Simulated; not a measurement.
# MnIr: the cost of one run

Computed with an electronic-structure code (DFT r2SCAN, scalar-relativistic, plane waves, PAW, unless a step's input says otherwise).

## Step 1: The starting structure

The structure is tetragonal, space group P4/mmm (No. 123). Conventional cell: a = 2.663 Å, b = 2.663 Å, c = 3.664 Å, α = 90.00°, β = 90.00°, γ = 90.00°. Mn (site symmetry 4/mmm) is surrounded by 8 Ir at 2.63 Å and 4 Mn at 2.66 Å. Ir (site symmetry 4/mmm) has 8 Mn at 2.63 Å and 4 Ir at 2.66 Å as nearest neighbours.

Structure file:

```cif
data_structure
_symmetry_space_group_name_H-M 'P 1'
_symmetry_Int_Tables_number 1
_cell_length_a 2.6629
_cell_length_b 2.6629
_cell_length_c 3.6644
_cell_angle_alpha 90.000
_cell_angle_beta 90.000
_cell_angle_gamma 90.000
_cell_volume 25.99
loop_
_atom_site_label
_atom_site_type_symbol
_atom_site_fract_x
_atom_site_fract_y
_atom_site_fract_z
_atom_site_occupancy
Mn1 Mn 0.50000 0.50000 0.50000 1
Ir1 Ir 0.00000 0.00000 0.00000 1
```

(A quick probe on a coarse mesh, which set the mesh and smearing, is not shown.)

## Step 3: Rough relaxation on the coarse mesh

Input file input.yaml:

```yaml
crystal:
  lattice:
    - [2.662949, 0.0, 0.0]
    - [0.0, 2.662949, 0.0]
    - [0.0, 0.0, 3.664448]
  atoms:
    - { symbol: Mn, position: [0.5, 0.5, 0.5], spin: 3.59 }
    - { symbol: Ir, position: [0.0, 0.0, 0.0] }
basis:
  ecutwfc: 500
kpoints:
  mp_grid: { grid: [6, 6, 6] }
hamiltonian:
  xc: r2scan
scf:
  occupations: { method: gaussian, width: 0.1 }
  lower_state_search: "off"
output:
  forces: true
  stress: true
  eigenvalues: true
  populations: true
magnetization:
  spin_polarized: true
relax:
  adjacent_minimum: "off"
  f_tol: 0.04
  max_steps: 70
  cell: { stress_tol: 0.4 }
```

On the command line:

```
> dft run input.yaml --threads 1 --pin off --max-ram 3072MiB --backend cpu --events-out ev --progress --plain --runs-dir out
```

Q: Estimate wall time and peak memory on 1 thread of Intel Xeon Platinum 8488C (Sapphire Rapids), shared host.

About 46 s, with a peak of 0.47 GiB.
